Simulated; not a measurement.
**Y3B2: one candidate structure**

Where does Y3B2 go from the start given, corundum type (R-3c, No. 167)?

Computed with an electronic-structure code (DFT PBE, scalar-relativistic, plane waves, PAW, unless a step's input says otherwise).

## (1) The structure to begin with

Symmetry: R-3c, No. 167, trigonal system. The conventional cell has a = 6.219 Å, b = 6.219 Å, c = 16.979 Å, α = 90.00°, β = 90.00°, γ = 120.00°. Y (site symmetry 2) is surrounded by 4 B at 2.42 to 2.58 Å. B (site symmetry 3) is surrounded by 6 Y at 2.42 to 2.58 Å.

As a file:

```
Y B
1.0
     3.10938    1.79520    5.65954
    -3.10938    1.79520    5.65954
     0.00000   -3.59040    5.65954
Y B
6 4
Direct
  0.05625 0.44375 0.75000
  0.75000 0.05625 0.44375
  0.44375 0.75000 0.05625
  0.94375 0.55625 0.25000
  0.25000 0.94375 0.55625
  0.55625 0.25000 0.94375
  0.85218 0.85218 0.85218
  0.64782 0.64782 0.64782
  0.14782 0.14782 0.14782
  0.35218 0.35218 0.35218
```

## (2) Probe: one point at the start

The input, input.yaml:

```yaml
crystal:
  lattice:
    - [3.1093787778, 1.7952006743, 5.6595363128]
    - [-3.1093787778, 1.7952006743, 5.6595363128]
    - [0.0, -3.5904013488, 5.6595363128]
  atoms:
    - { symbol: "Y", position: [0.05625, 0.44375, 0.75] }
    - { symbol: "Y", position: [0.75, 0.05625, 0.44375] }
    - { symbol: "Y", position: [0.44375, 0.75, 0.05625] }
    - { symbol: "Y", position: [0.94375, 0.55625, 0.25] }
    - { symbol: "Y", position: [0.25, 0.94375, 0.55625] }
    - { symbol: "Y", position: [0.55625, 0.25, 0.94375] }
    - { symbol: B, position: [0.85218, 0.85218, 0.85218] }
    - { symbol: B, position: [0.64782, 0.64782, 0.64782] }
    - { symbol: B, position: [0.14782, 0.14782, 0.14782] }
    - { symbol: B, position: [0.35218, 0.35218, 0.35218] }
basis:
  ecutwfc: 420
kpoints:
  mp_grid: { grid: [6, 6, 6] }
hamiltonian:
  xc: pbe
scf:
  occupations: { method: gaussian, width: 0.1 }
  lower_state_search: "off"
output:
  forces: true
  stress: true
  eigenvalues: true
```

On the command line:

```
$ dft run input.yaml --threads 1 --pin off --max-ram 2560MiB --backend cpu --events-out ev --progress --plain --runs-dir out
```

Standard output, cut to the lines that bear on the results:

```text
[...]
SCF converged after 7 iterations
Free energy (F): -23713.900244 eV
[...]
E sigma→0 (E₀):  -23713.879575 eV
Entropy (-TS):   -0.041338 eV (-4.134 meV/atom)
Fermi energy:    10.778514 eV
[...]
--- Forces (eV/Å), atoms counted from 1 ---
  atom   1  Y      0.05992215     0.00000000     0.00000000
  atom   2  Y     -0.02996107     0.05189410     0.00000000
  atom   3  Y     -0.02996107    -0.05189410    -0.00000000
  atom   4  Y     -0.05992215    -0.00000000     0.00000000
  atom   5  Y      0.02996107    -0.05189410    -0.00000000
  atom   6  Y      0.02996107     0.05189410     0.00000000
  atom   7  B      0.00000000     0.00000000    -0.10146024
  atom   8  B      0.00000000    -0.00000000     0.10146024
[...]
--- Stress (GPa, compression-positive) ---
       16.596299       0.000000       0.000000
        0.000000      16.596299      -0.000000
       -0.000000      -0.000000      17.899510
  P = ⅓ Tr σ = 17.0307 GPa (170.307 kbar)
--- Band table (eV; the first three rows and the last of 32) ---
[...]
```

Run time: 8 s. Hardware: 1 thread of Intel Xeon 6975P-C (Granite Rapids), shared host; peak memory 0.58 GiB.

The probe gives pressure 17.0 GPa, largest force 0.10 eV/Å, gap on this mesh none (metal). Stress or forces are large, so a loose relaxation on a coarse mesh comes first.

[end of part 1 of 3]
